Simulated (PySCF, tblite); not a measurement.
# C2H8OSi: deprotonation, part 2 of 3

tblite 0.8.0 and PySCF 2.14.0. Atoms count from 0. The steps go on from the part before.

## 9. Single point (C₂H₇OSi−, [CH2-][SiH2]OC): M06-2X/ma-def2-TZVP

Geometry: PBE0-D3(BJ)/def2-SVP.

The job: settings as JSON, then the geometry in Å.

```
{"job": {"kind": "sp", "xc": "M06-2X", "basis": "ma-def2-TZVP", "grid": 3}, "charge": -1, "multiplicity": 1}
C      1.996599     0.542306    -0.416884
O      0.637937     0.729720    -0.449222
Si    -0.400506    -0.439004     0.353274
C     -2.145765    -0.305358     0.372278
H      2.324126    -0.418474    -0.881950
H      2.519032     1.353933    -0.965768
H      2.419899     0.533426     0.616262
H      0.243069    -0.407453     1.740419
H      0.119379    -1.709820    -0.320089
H     -2.722213    -0.540761    -0.534687
H     -2.630600     0.441339     1.018489
```

The log of the run:

```text
coarse grid: 39256 points
cycle   1  E = -444.9948049260  dE =  2.233e-01  |g| = 7.518e-01  |ddm| = 2.236e+00
cycle   2  E = -444.9029493244  dE =  9.186e-02  |g| = 1.014e+00  |ddm| = 2.581e+00
cycle   3  E = -445.1293972659  dE = -2.264e-01  |g| = 4.903e-02  |ddm| = 1.975e+00
cycle   4  E = -445.1298268641  dE = -4.296e-04  |g| = 2.617e-02  |ddm| = 1.926e-01
cycle   5  E = -445.1299711768  dE = -1.443e-04  |g| = 1.022e-02  |ddm| = 3.533e-02
cycle   6  E = -445.1299969766  dE = -2.580e-05  |g| = 1.562e-03  |ddm| = 2.127e-02
cycle   7  E = -445.1299977553  dE = -7.787e-07  |g| = 5.954e-04  |ddm| = 4.669e-03
final grid: 130160 points
cycle   8  E = -445.1301651390  dE = -7.494e-06  |g| = 1.701e-03  |ddm| = 1.407e-02
cycle   9  E = -445.1301650100  dE =  1.290e-07  |g| = 1.818e-03  |ddm| = 3.072e-03
cycle  10  E = -445.1301658514  dE = -8.414e-07  |g| = 2.526e-04  |ddm| = 1.865e-03
cycle  11  E = -445.1301658671  dE = -1.569e-08  |g| = 7.905e-05  |ddm| = 2.720e-04
cycle  12  E = -445.1301658683  dE = -1.269e-09  |g| = 4.774e-05  |ddm| = 1.204e-04
converged SCF energy = -445.1301658683
```

Run time: 14 s. Hardware: 1 thread of Arm Neoverse V1, shared host; peak memory 0.6 GiB.

## 10. Single point (C₂H₈OSi): M06-2X/ma-def2-TZVP in diethylether

Geometry: PBE0-D3(BJ)/def2-SVP.

The job: settings as JSON, then the geometry in Å.

```
{"job": {"kind": "sp", "xc": "M06-2X", "basis": "ma-def2-TZVP", "grid": 3, "solvent": "diethylether"}, "charge": 0, "multiplicity": 1}
C      2.031489     0.597580    -0.347193
O      0.635860     0.662643    -0.308363
Si    -0.339349    -0.589884     0.201950
C     -2.103938    -0.012336     0.061350
H      2.394061    -0.206314    -1.015546
H      2.423078     1.553554    -0.727776
H      2.469704     0.427580     0.654517
H     -0.000093    -0.954613     1.616967
H     -0.096288    -1.801684    -0.648312
H     -2.341197     0.254391    -0.979551
H     -2.798374    -0.804051     0.382682
H     -2.272994     0.873602     0.691692
```

The log of the run:

```text
final grid: 139968 points
cycle   1  E = -445.7584518363  dE = -1.462e-04  |g| = 9.623e-03  |ddm| = 5.963e-02
cycle   2  E = -445.7584517653  dE =  7.101e-08  |g| = 1.162e-02  |ddm| = 1.563e-02
cycle   3  E = -445.7584746570  dE = -2.289e-05  |g| = 9.847e-04  |ddm| = 5.667e-03
cycle   4  E = -445.7584749329  dE = -2.759e-07  |g| = 3.843e-04  |ddm| = 1.567e-03
cycle   5  E = -445.7584749799  dE = -4.705e-08  |g| = 1.531e-04  |ddm| = 7.067e-04
cycle   6  E = -445.7584749863  dE = -6.330e-09  |g| = 1.889e-05  |ddm| = 1.453e-04
converged SCF energy = -445.7584749863
```

Wall time 13 s (1 thread of Arm Neoverse V1, shared host); peak memory 0.68 GiB.

## 11. Single point (C2H7OSi−, [CH2-][SiH2]OC): M06-2X/ma-def2-TZVP in diethylether

Geometry: PBE0-D3(BJ)/def2-SVP.

The job: settings as JSON, then the geometry in Å.

```
{"job": {"kind": "sp", "xc": "M06-2X", "basis": "ma-def2-TZVP", "grid": 3, "solvent": "diethylether"}, "charge": -1, "multiplicity": 1}
C      1.996599     0.542306    -0.416884
O      0.637937     0.729720    -0.449222
Si    -0.400506    -0.439004     0.353274
C     -2.145765    -0.305358     0.372278
H      2.324126    -0.418474    -0.881950
H      2.519032     1.353933    -0.965768
H      2.419899     0.533426     0.616262
H      0.243069    -0.407453     1.740419
H      0.119379    -1.709820    -0.320089
H     -2.722213    -0.540761    -0.534687
H     -2.630600     0.441339     1.018489
```

The log of the run:

```text
final grid: 130160 points
cycle   1  E = -445.1984724594  dE = -1.584e-03  |g| = 2.776e-02  |ddm| = 3.431e-01
cycle   2  E = -445.1984875399  dE = -1.508e-05  |g| = 3.149e-02  |ddm| = 7.002e-02
cycle   3  E = -445.1987193046  dE = -2.318e-04  |g| = 2.656e-03  |ddm| = 2.395e-02
cycle   4  E = -445.1987222838  dE = -2.979e-06  |g| = 1.280e-03  |ddm| = 1.077e-02
cycle   5  E = -445.1987229312  dE = -6.475e-07  |g| = 4.512e-04  |ddm| = 4.381e-03
cycle   6  E = -445.1987229905  dE = -5.927e-08  |g| = 2.210e-04  |ddm| = 9.441e-04
cycle   7  E = -445.1987230073  dE = -1.678e-08  |g| = 3.559e-05  |ddm| = 4.040e-04
cycle   8  E = -445.1987230092  dE = -1.900e-09  |g| = 1.197e-05  |ddm| = 2.374e-04
converged SCF energy = -445.1987230092
```

Run time: 15 s. Hardware: 1 thread of Arm Neoverse V1, shared host; peak memory 0.66 GiB.

## 12. Relaxing the molecule with GFN2-xTB

This step treats C2H7OSi−, `[CH2-]O[SiH2]C`.

The job: settings as JSON, then the geometry in Å.

```
{"job": {"kind": "relax", "xc": "GFN2-xTB", "basis": "xTB"}, "charge": -1, "multiplicity": 1}
C      2.047700     0.591500    -0.352500
O      0.625100     0.671300    -0.331400
Si    -0.321900    -0.597500     0.205100
C     -2.106400     0.002300     0.040700
H      2.419900     1.549700    -0.716400
H      2.458700     0.425900     0.645700
H      0.000300    -0.948800     1.606000
H     -0.084800    -1.792700    -0.643300
H     -2.332200     0.247600    -0.980800
H     -2.807700    -0.806700     0.388000
H     -2.279900     0.869600     0.684800
```

The log of the run:

```text
step      E/eV     max force
  0    -374.89067    3.414
  1    -375.17504    1.391
  2    -375.22195    0.866
  3    -375.25977    0.522
  4    -375.26890    0.344
  5    -375.27778    0.250
  6    -375.28242    0.215
  7    -375.28687    0.243
  8    -375.29333    0.278
  9    -375.30282    0.401
 10    -375.31244    0.380
 11    -375.31807    0.219
 12    -375.32139    0.132
 13    -375.32373    0.121
 14    -375.32644    0.185
 15    -375.33000    0.203
 16    -375.33321    0.148
 17    -375.33570    0.136
 18    -375.33794    0.134
 19    -375.34071    0.162
 20    -375.34354    0.189
 21    -375.34561    0.162
 22    -375.34713    0.103
 23    -375.34866    0.157
 24    -375.35073    0.202
 25    -375.35332    0.182
 26    -375.35597    0.163
 27    -375.35857    0.184
 28    -375.36162    0.185
 29    -375.36501    0.211
 30    -375.36691    0.207
 31    -375.36870    0.135
 32    -375.36992    0.077
 33    -375.37046    0.066
 34    -375.37118    0.075
 35    -375.37173    0.069
 36    -375.37239    0.085
 37    -375.37301    0.078
 38    -375.37364    0.071
 39    -375.37418    0.076
 40    -375.37477    0.072
 41    -375.37561    0.087
 42    -375.37697    0.124
 43    -375.37911    0.162
 44    -375.38175    0.182
 45    -375.38391    0.134
 46    -375.38491    0.117
 47    -375.38542    0.158
 48    -375.38655    0.111
 49    -375.38784    0.087
 50    -375.38944    0.113
 51    -375.39058    0.099
 52    -375.39141    0.070
 53    -375.39202    0.061
 54    -375.39268    0.085
 55    -375.39341    0.086
 56    -375.39400    0.080
 57    -375.39460    0.058
 58    -375.39494    0.054
 59    -375.39530    0.046
 60    -375.39571    0.035
 61    -375.39595    0.032
 62    -375.39606    0.029
 63    -375.39615    0.033
 64    -375.39628    0.038
 65    -375.39645    0.040
 66    -375.39656    0.025
 67    -375.39659    0.032
 68    -375.39662    0.013
 69    -375.39664    0.010
 70    -375.39668    0.013
 71    -375.39673    0.018
 72    -375.39682    0.021
 73    -375.39691    0.028
 74    -375.39700    0.030
 75    -375.39711    0.022
 76    -375.39717    0.019
 77    -375.39720    0.015
 78    -375.39721    0.014
 79    -375.39722    0.009
```

Along the way: (not every step is listed)

```csv
step,energy from step 0 (eV),largest force (eV/Å)
0,0.0000,3.4143
1,-0.2844,1.3908
2,-0.3313,0.8656
3,-0.3691,0.5220
4,-0.3782,0.3439
5,-0.3871,0.2500
6,-0.3918,0.2150
7,-0.3962,0.2425
8,-0.4027,0.2776
14,-0.4358,0.1852
20,-0.4529,0.1893
26,-0.4653,0.1633
32,-0.4792,0.0770
38,-0.4830,0.0713
44,-0.4911,0.1818
50,-0.4988,0.1134
56,-0.5033,0.0795
62,-0.5054,0.0292
68,-0.5059,0.0125
74,-0.5063,0.0302
75,-0.5064,0.0218
76,-0.5065,0.0190
77,-0.5065,0.0146
78,-0.5065,0.0144
79,-0.5066,0.0095
```

Close pairs (by a distance rule), those that changed most:

```csv
bond,before (Å),after (Å),change (Å)
O1–Si2,1.672,1.568,-0.104
C0–O1,1.425,1.508,+0.083
C3–H9,1.126,1.087,-0.039
C0–H5,1.092,1.127,+0.034
C0–H4,1.090,1.124,+0.034
Si2–H6,1.480,1.493,+0.013
C3–H8,1.075,1.085,+0.011
Si2–C3,1.890,1.898,+0.009
```

The next job starts from the end point, and lists it.

## 13. Infrared spectrum with GFN2-xTB

The job: settings as JSON, then the geometry in Å.

```
{"job": {"kind": "ir", "xc": "GFN2-xTB", "basis": "xTB"}, "charge": -1, "multiplicity": 1}
C      2.092017     0.820933    -0.595522
O      0.599140     0.679782    -0.435874
Si    -0.258781    -0.436871     0.252935
C     -2.095585    -0.030710    -0.002610
H      2.337801     1.610507     0.166161
H      2.519844    -0.113274    -0.133647
H     -0.077842    -0.623398     1.722822
H     -0.063410    -1.816011    -0.279870
H     -2.335103     0.136640    -1.047694
H     -2.697219    -0.865987     0.346687
H     -2.402114     0.850512     0.552649
```

The log of the run:

```text
mode    cm-1     km/mol
  1      59.4     13.05
  2      92.3      0.15
  3     137.8      6.35
  4     147.6      9.38
  5     267.9      2.64
  6     506.1     82.89
  7     629.6     12.65
  8     671.4     42.49
  9     732.5     16.06
 10     784.9    171.58
 11     819.3     96.50
 12     850.1    141.16
 13     883.1    244.61
 14    1076.5    146.50
 15    1193.6     92.87
 16    1200.5     14.75
 17    1377.5      0.36
 18    1518.3     82.00
 19    1535.5      2.97
 20    1538.8      4.80
 21    1944.7    660.56
 22    2028.4    309.28
 23    2541.8    563.95
 24    2591.8    434.00
 25    3015.3    138.71
 26    3030.1     99.35
 27    3040.7     44.78
ZPE 204.654  H(298)-E 225.833  G(298)-E 125.595 kJ/mol  S 336.20 J/(mol K)
```

The strongest bands and the atoms that carry them (share of the mass-weighted mode):

```csv
cm⁻¹,km/mol,atoms
785,171.6,"Si2 18 %, H8 18 %, H7 17 %, H6 14 %"
850,141.2,"H9 24 %, H6 20 %, H7 20 %, C3 10 %"
883,244.6,"H7 44 %, H6 40 %"
1076,146.5,"O1 39 %, H4 26 %, Si2 25 %"
1945,660.6,"H6 56 %, H7 40 %"
2028,309.3,"H7 57 %, H6 41 %"
2542,564.0,"H5 68 %, H4 23 %"
2592,434.0,"H4 71 %, H5 25 %"
```

## 14. Geometry optimisation at PBE0-D3(BJ)/def2-SVP

This step treats C₂H₇OSi−, `[CH2-]O[SiH2]C`.

Settings changed since step 13:

```diff
@@ -1,2 +1,2 @@
-{"job": {"kind": "ir", "xc": "GFN2-xTB", "basis": "xTB"}, "charge": -1, "multiplicity": 1}
+{"job": {"xc": "PBE0", "basis": "def2-SVP", "d3": "d3bj", "grid": 1, "kind": "geom"}, "charge": -1, "multiplicity": 1}
 C      2.092017     0.820933    -0.595522
```

The log of the run:

```text
step   0  E = -444.57453351  max force = 0.026351
step   1  E = -444.57871839  max force = 0.005917
step   2  E = -444.58039591  max force = 0.008356
step   3  E = -444.58082938  max force = 0.010872
step   4  E = -444.58192911  max force = 0.005908
step   5  E = -444.58227364  max force = 0.002761
step   6  E = -444.58237542  max force = 0.001288
step   7  E = -444.58246243  max force = 0.000345
step   8  E = -444.58247411  max force = 0.000128
optimisation converged
```

Wall time 24 s (1 thread of Arm Neoverse V1, shared host); peak memory 0.4 GiB.

Along the way:

```csv
step,energy from step 0 (eV),largest force component (eV/Å)
0,0.0000,1.3550
1,-0.1139,0.3043
2,-0.1595,0.4297
3,-0.1713,0.5591
4,-0.2012,0.3038
5,-0.2106,0.1420
6,-0.2134,0.0662
7,-0.2158,0.0177
8,-0.2161,0.0066
```

Distances of close pairs at the start and the end, largest changes first:

```csv
bond,before (Å),after (Å),change (Å)
O1–Si2,1.568,1.629,+0.062
C0–O1,1.508,1.533,+0.025
Si2–H7,1.491,1.511,+0.019
Si2–H6,1.493,1.511,+0.018
C3–H8,1.085,1.103,+0.018
C3–H9,1.087,1.104,+0.017
C3–H10,1.086,1.103,+0.017
Si2–C3,1.898,1.913,+0.014
```

The end geometry stands in the next job.

```csv
at the end point,value
point group (found at 0.08 Å tolerance),Cs
"rotational constants (GHz, main isotopes)","17.784, 3.296, 2.982"
```

## 15. Single point (C2H7OSi−, [CH2-]O[SiH2]C): M06-2X/ma-def2-TZVP

Geometry: PBE0-D3(BJ)/def2-SVP.

The job: settings as JSON, then the geometry in Å.

```
{"job": {"kind": "sp", "xc": "M06-2X", "basis": "ma-def2-TZVP", "grid": 3}, "charge": -1, "multiplicity": 1}
C      2.105783     0.714559    -0.288206
O      0.618591     1.006091    -0.522090
Si    -0.187047    -0.215647     0.194284
C     -2.067356     0.048346    -0.037158
H      2.190529     0.587823     0.827636
H      2.244602    -0.334951    -0.672686
H      0.002216    -0.320074     1.689316
H      0.076069    -1.586662    -0.383388
H     -2.324337     0.095246    -1.108559
H     -2.645515    -0.775731     0.416982
H     -2.395278     0.992932     0.427889
```

The log of the run:

```text
coarse grid: 39256 points
cycle   1  E = -444.9691150613  dE =  1.015e-01  |g| = 7.131e-01  |ddm| = 2.265e+00
cycle   2  E = -444.7937354478  dE =  1.754e-01  |g| = 1.159e+00  |ddm| = 2.439e+01
cycle   3  E = -445.0892920385  dE = -2.956e-01  |g| = 9.777e-02  |ddm| = 2.255e+01
cycle   4  E = -445.0914018713  dE = -2.110e-03  |g| = 5.352e-02  |ddm| = 2.521e-01
cycle   5  E = -445.0921956787  dE = -7.938e-04  |g| = 7.823e-03  |ddm| = 4.005e-01
cycle   6  E = -445.0922248693  dE = -2.919e-05  |g| = 4.051e-03  |ddm| = 1.217e-01
cycle   7  E = -445.0922325568  dE = -7.688e-06  |g| = 1.377e-03  |ddm| = 7.157e-02
final grid: 130160 points
cycle   8  E = -445.0923513758  dE = -6.732e-06  |g| = 2.346e-03  |ddm| = 2.829e-02
cycle   9  E = -445.0923510073  dE =  3.685e-07  |g| = 2.898e-03  |ddm| = 1.768e-02
cycle  10  E = -445.0923526101  dE = -1.603e-06  |g| = 2.936e-04  |ddm| = 4.248e-03
cycle  11  E = -445.0923526393  dE = -2.921e-08  |g| = 1.482e-04  |ddm| = 2.437e-03
cycle  12  E = -445.0923526496  dE = -1.031e-08  |g| = 5.675e-05  |ddm| = 1.878e-03
cycle  13  E = -445.0923526522  dE = -2.631e-09  |g| = 1.233e-05  |ddm| = 9.149e-04
converged SCF energy = -445.0923526522
```

Wall time 16 s (1 thread of Arm Neoverse V1, shared host); peak memory 0.63 GiB.

## 16. Single point (C₂H₇OSi−, [CH2-]O[SiH2]C): M06-2X/ma-def2-TZVP in diethylether

Geometry: PBE0-D3(BJ)/def2-SVP.

Settings changed since step 15:

```diff
@@ -1,2 +1,2 @@
-{"job": {"kind": "sp", "xc": "M06-2X", "basis": "ma-def2-TZVP", "grid": 3}, "charge": -1, "multiplicity": 1}
+{"job": {"kind": "sp", "xc": "M06-2X", "basis": "ma-def2-TZVP", "grid": 3, "solvent": "diethylether"}, "charge": -1, "multiplicity": 1}
 C      2.105783     0.714559    -0.288206
```

The log of the run:

```text
final grid: 130160 points
cycle   1  E = -445.1660771325  dE = -2.747e-03  |g| = 4.001e-02  |ddm| = 1.297e+00
cycle   2  E = -445.1661545326  dE = -7.740e-05  |g| = 4.528e-02  |ddm| = 1.666e-01
cycle   3  E = -445.1666364482  dE = -4.819e-04  |g| = 4.652e-03  |ddm| = 7.407e-02
cycle   4  E = -445.1666467564  dE = -1.031e-05  |g| = 3.553e-03  |ddm| = 4.127e-02
cycle   5  E = -445.1666507993  dE = -4.043e-06  |g| = 9.285e-04  |ddm| = 1.653e-02
cycle   6  E = -445.1666511932  dE = -3.939e-07  |g| = 2.077e-04  |ddm| = 4.384e-03
cycle   7  E = -445.1666512312  dE = -3.801e-08  |g| = 1.021e-04  |ddm| = 9.442e-04
cycle   8  E = -445.1666512371  dE = -5.908e-09  |g| = 2.139e-05  |ddm| = 3.224e-04
converged SCF energy = -445.1666512371
```

Run time: 16 s. Hardware: 1 thread of Arm Neoverse V1, shared host; peak memory 0.64 GiB.

(Continued in part 3 of 3.)
